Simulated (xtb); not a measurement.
# C3H6OSe (SMILES C[Se]CC=O) at GFN0-xTB

Aim: the vertical singlet–triplet gap of C3H6OSe at GFN0-xTB, from 2 runs. 

The results are computed with xtb 6.7.1.

10 further runs of the same task are left out: 10 set aside as unsound or not needed.

### Step 1. The system as given

C3H6OSe: 11 atoms, total charge 0, spin state singlet. SMILES: `C[Se]CC=O`. The shape comes from GFN2-xTB, which is rough for such elements, and wasn't checked as a minimum. This is one conformer, not always the lowest.

Bond lengths: C1–Se2 1.958 Å, Se2–C3 1.984 Å, C3–C4 1.489 Å, C4–O5 1.199 Å, C1–H6 1.088 Å, C1–H7 1.087 Å, C1–H8 1.087 Å, C3–H9 1.090 Å, C3–H10 1.090 Å, C4–H11 1.109 Å. Some angles: C1–Se2–C3 98.5°, Se2–C3–C4 106.2°, C3–C4–O5 125.2°, Se2–C1–H6 109.4°, Se2–C1–H7 110.2°, Se2–C1–H8 106.7°, Se2–C3–H9 107.1°, Se2–C3–H10 106.8°, C4–C3–H9 113.1°, C4–C3–H10 111.7°.

### Step 2. Energy and gradient at GFN0-xTB

.CHRG reads:

```
0
```

.UHF reads:

```
0
```

input.xyz reads:

```xyz
11
start
C     -1.031810     0.891900     1.221630
Se     0.276710     1.469630    -0.115190
C      1.156600    -0.278700    -0.439910
C      0.245050    -1.044030    -1.335320
O      0.438490    -1.256500    -2.499290
H     -0.522570     0.347550     2.013760
H     -1.797010     0.275050     0.756730
H     -1.485830     1.793420     1.625180
H      1.296880    -0.751420     0.531900
H      2.110530    -0.065850    -0.921650
H     -0.687040    -1.381040    -0.837830
```

Command:

```
$ xtb input.xyz --json --gfn0 --grad > out.txt 2> xtb.err
```

What it wrote:

```text
* xtb version 6.7.1
[...]
[WARNING] Please study the warnings concerning your input carefully
-1- prog_main_parseArguments: The use of '--gfn0' is discouraged, please use '--gfn 0' next time
########################################################################
[...]
          :  # basis functions                  38          :
[...]
          :  # electrons                        30          :
[...]
 Zeroth order Hamiltonian       ...        0 min,  0.000 sec ( 15.822%)
[...]
         ::                     SUMMARY                     ::
         :::::::::::::::::::::::::::::::::::::::::::::::::::::
         :: total energy             -16.181074995020 Eh    ::
         :: gradient norm              0.017698727456 Eh/a0 ::
         :: HOMO-LUMO gap              2.991193066154 eV    ::
         ::.................................................::
         :: H0 energy                -16.293920942398 Eh    ::
         :: repulsion energy           0.174325673891 Eh    ::
         :: electrostat energy        -0.046238398639 Eh    ::
         :: -> Gsolv                   0.000000000000 Eh    ::
         ::    -> Gsasa                0.000000000000 Eh    ::
         ::    -> Gshift               0.000000000000 Eh    ::
         :: dispersion energy         -0.002856672409 Eh    ::
         :: short-range corr.         -0.012384655465 Eh    ::
         :: add. restraining           0.000000000000 Eh    ::
         :: total charge              -0.000000000000 e     ::
         :::::::::::::::::::::::::::::::::::::::::::::::::::::
[...]
        15        2.0000           -0.3942815             -10.7289 (HOMO)
        16                         -0.2843572              -7.7378 (LUMO)
[...]
     #   Z          covCN         q      C6AA      α(0)
     1   6 C        3.741    -0.277    29.324     7.818
     2  34 Se       2.008    -0.136   232.171    26.622
     3   6 C        3.790    -0.150    26.192     7.377
     4   6 C        2.833     0.320    22.789     7.798
     5   8 O        0.856    -0.475    23.169     6.459
     6   1 H        0.925     0.131     1.526     1.932
     7   1 H        0.925     0.135     1.496     1.913
     8   1 H        0.925     0.148     1.403     1.852
     9   1 H        0.925     0.097     1.812     2.105
    10   1 H        0.925     0.151     1.383     1.839
    11   1 H        0.922     0.055     2.259     2.351
[...]
     #   Z sym  total        # sym  WBO       # sym  WBO       # sym  WBO
 ---------------------------------------------------------------------------
     1   6 C    3.969 --     2 Se   1.015     7 H    0.979     6 H    0.978
                             8 H    0.975
     2  34 Se   2.096 --     1 C    1.015     3 C    0.949
     3   6 C    3.974 --     4 C    1.013    10 H    0.968     9 H    0.963
                             2 Se   0.949
     4   6 C    3.893 --     5 O    1.894     3 C    1.013    11 H    0.941
     5   8 O    2.069 --     4 C    1.894
     6   1 H    0.981 --     1 C    0.978
     7   1 H    0.988 --     1 C    0.979
     8   1 H    0.981 --     1 C    0.975
     9   1 H    0.980 --     3 C    0.963
    10   1 H    0.986 --     3 C    0.968
    11   1 H    0.990 --     4 C    0.941
[...]
          | TOTAL ENERGY              -16.181074995020 Eh   |
          | GRADIENT NORM               0.017698727456 Eh/α |
          | HOMO-LUMO GAP               2.991193066154 eV   |
           -------------------------------------------------
[...]
```

Standard error:

```text
normal termination of xtb
```

Run time: 0.034 s. Hardware: 1 thread of AMD EPYC 9R45 (Zen 5), shared host.

### Step 3. The triplet at the same level

input.xyz reads:

```xyz
11
C3H6OSe
C     -1.03181     0.89190     1.22163
Se     0.27671     1.46963    -0.11519
C      1.15660    -0.27870    -0.43991
C      0.24505    -1.04403    -1.33532
O      0.43849    -1.25650    -2.49929
H     -0.52257     0.34755     2.01376
H     -1.79701     0.27505     0.75673
H     -1.48583     1.79342     1.62518
H      1.29688    -0.75142     0.53190
H      2.11053    -0.06585    -0.92165
H     -0.68704    -1.38104    -0.83783
```

Command:

```
$ xtb input.xyz --gfn 0 -u 2 --grad -P 1 | tee input.out
```

What it wrote:

```text
* xtb version 6.7.1
[...]
          :  # basis functions                  38          :
[...]
          :  # electrons                        30          :
[...]
 Zeroth order Hamiltonian       ...        0 min,  0.000 sec ( 17.523%)
[...]
         ::                     SUMMARY                     ::
         :::::::::::::::::::::::::::::::::::::::::::::::::::::
         :: total energy             -16.071150855994 Eh    ::
         :: gradient norm              0.127981000886 Eh/a0 ::
         :: HOMO-LUMO gap              1.329380277200 eV    ::
         ::.................................................::
         :: H0 energy                -16.183996803372 Eh    ::
         :: repulsion energy           0.174325673891 Eh    ::
         :: electrostat energy        -0.046238398639 Eh    ::
         :: -> Gsolv                   0.000000000000 Eh    ::
         ::    -> Gsasa                0.000000000000 Eh    ::
         ::    -> Gshift               0.000000000000 Eh    ::
         :: dispersion energy         -0.002856672409 Eh    ::
         :: short-range corr.         -0.012384655465 Eh    ::
         :: add. restraining           0.000000000000 Eh    ::
         :: total charge              -0.000000000000 e     ::
         :::::::::::::::::::::::::::::::::::::::::::::::::::::
[...]
        16        1.0000           -0.2843572              -7.7378 (HOMO)
        17                         -0.2355034              -6.4084 (LUMO)
[...]
     #   Z          covCN         q      C6AA      α(0)
     1   6 C        3.741    -0.277    29.324     7.818
     2  34 Se       2.008    -0.136   232.171    26.622
     3   6 C        3.790    -0.150    26.192     7.377
     4   6 C        2.833     0.320    22.789     7.798
     5   8 O        0.856    -0.475    23.169     6.459
     6   1 H        0.925     0.131     1.526     1.932
     7   1 H        0.925     0.135     1.496     1.913
     8   1 H        0.925     0.148     1.403     1.852
     9   1 H        0.925     0.097     1.812     2.105
    10   1 H        0.925     0.151     1.383     1.839
    11   1 H        0.922     0.055     2.259     2.351
[...]
     #   Z sym  total        # sym  WBO       # sym  WBO       # sym  WBO
 ---------------------------------------------------------------------------
     1   6 C    3.972 --     2 Se   1.003     8 H    0.976     6 H    0.973
                             7 H    0.967
     2  34 Se   2.568 --     1 C    1.003     3 C    0.913     5 O    0.374
                             4 C    0.199
     3   6 C    3.977 --     4 C    1.035    10 H    0.967     9 H    0.961
                             2 Se   0.913
     4   6 C    3.764 --     5 O    1.580     3 C    1.035    11 H    0.923
                             2 Se   0.199
     5   8 O    2.092 --     4 C    1.580     2 Se   0.374
     6   1 H    0.980 --     1 C    0.973
     7   1 H    0.983 --     1 C    0.967
     8   1 H    0.989 --     1 C    0.976
     9   1 H    0.989 --     3 C    0.961
[...]
          | TOTAL ENERGY              -16.071150855994 Eh   |
          | GRADIENT NORM               0.127981000886 Eh/α |
          | HOMO-LUMO GAP               1.329380277200 eV   |
           -------------------------------------------------
[...]
```

Standard error:

```text
normal termination of xtb
```

It took 0.035 s on 1 thread of AMD EPYC 9R45 (Zen 5), shared host.

### Step 4. What came out

Level: GFN0-xTB.

| quantity | value |
| --- | --- |
| singlet: total energy | -16.18107 Eh |
| singlet: dipole moment | 3.73 D |
| singlet: HOMO energy | -10.73 eV |
| singlet: LUMO energy | -7.74 eV |
| singlet: HOMO–LUMO gap | 2.99 eV |
| singlet: dispersion energy | -7.50 kJ/mol |
| singlet: largest force on an atom | 0.595 eV/Å |
| singlet: mean polarisability (D4 model) | 68.1 bohr³ |
| triplet: total energy | -16.07115 Eh |
| triplet: dipole moment | 6.20 D |
| triplet: HOMO energy (partly filled) | -7.74 eV |
| triplet: LUMO energy | -6.41 eV |
| triplet: dispersion energy | -7.50 kJ/mol |
| triplet: largest force on an atom | 4.447 eV/Å |
| triplet: mean polarisability (D4 model) | 68.1 bohr³ |
| vertical energy of the triplet above the singlet | 2.991 eV |

The method runs without spin polarisation, so open shells lack the exchange term that lowers high spin: such gaps come out too high and can have the wrong sign. The largest force (singlet) is 0.59 eV/Å: the shape isn't a stationary point for this species at this level. At this shape the triplet lies 2.99 eV (69 kcal/mol) above the singlet.
